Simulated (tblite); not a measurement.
# C6H13BBrP: the cost of one run

Programs: tblite 0.8.0 and PySCF 2.14.0, with density-fitted response routines of our own. Each step states its level of theory. These are calculated values for one molecule in the gas phase, unless marked as measured. Atoms count from 0, in the outputs and in this text.

**1. The starting structure**

22 atoms, charge 0, multiplicity 1; geometry from: force field or distance geometry start.

Bonds of the start (Å): C0–C1 1.34, C1–C2 1.51, C2–C3 1.53, C3–C4 1.51, C4–C5 1.35, C4–B6 1.59, B6–P7 1.90, B6–Br8 2.01, C0–H9 1.09, C0–H10 1.09, C1–H11 1.07, C2–H12 1.10, C2–H13 1.10, C3–H14 1.12, C3–H15 1.11, C5–H16 1.08, C5–H17 1.08, B6–H18 1.20, P7–H19 1.41, P7–H20 1.41, P7–H21 1.40.

**2. Relaxing the molecule with GFN2-xTB**

Job settings and geometry (Å):

```
{"job": {"kind": "relax", "xc": "GFN2-xTB", "basis": "xTB"}, "charge": 0, "multiplicity": 1}
C      1.823000     1.529700     1.286300
C      1.684200     1.065600     0.033500
C      1.950800    -0.389400    -0.284900
C      0.888900    -1.312300     0.321500
C     -0.507300    -1.034300    -0.176200
C     -0.836600    -1.350100    -1.450500
B     -1.596200    -0.397300     0.791100
P     -2.208800     1.270800     0.131700
Br    -3.150500    -1.659200     1.018900
H      2.094900     0.879100     2.111300
H      1.628800     2.580900     1.488300
H      1.415700     1.741000    -0.755000
H      1.940500    -0.507500    -1.382500
H      2.954100    -0.675200     0.077000
H      0.928400    -1.227400     1.439500
H      1.152300    -2.370800     0.099900
H     -0.100400    -1.796700    -2.110000
H     -1.831400    -1.175900    -1.835900
H     -1.126100    -0.207300     1.878500
H     -3.011400     1.888600     1.109900
H     -2.981500     1.065600    -1.032800
H     -1.122100     2.101400    -0.170200
```

Started as:

```console
$ OMP_NUM_THREADS=1 python probes_run.py task.json out
```

This one command runs all jobs of the session in turn.

Q: Estimate the wall time and peak memory of this first job on 1 thread of Arm Neoverse N1, shared host.

About 4.8 s, with a peak of 0.18 GiB.
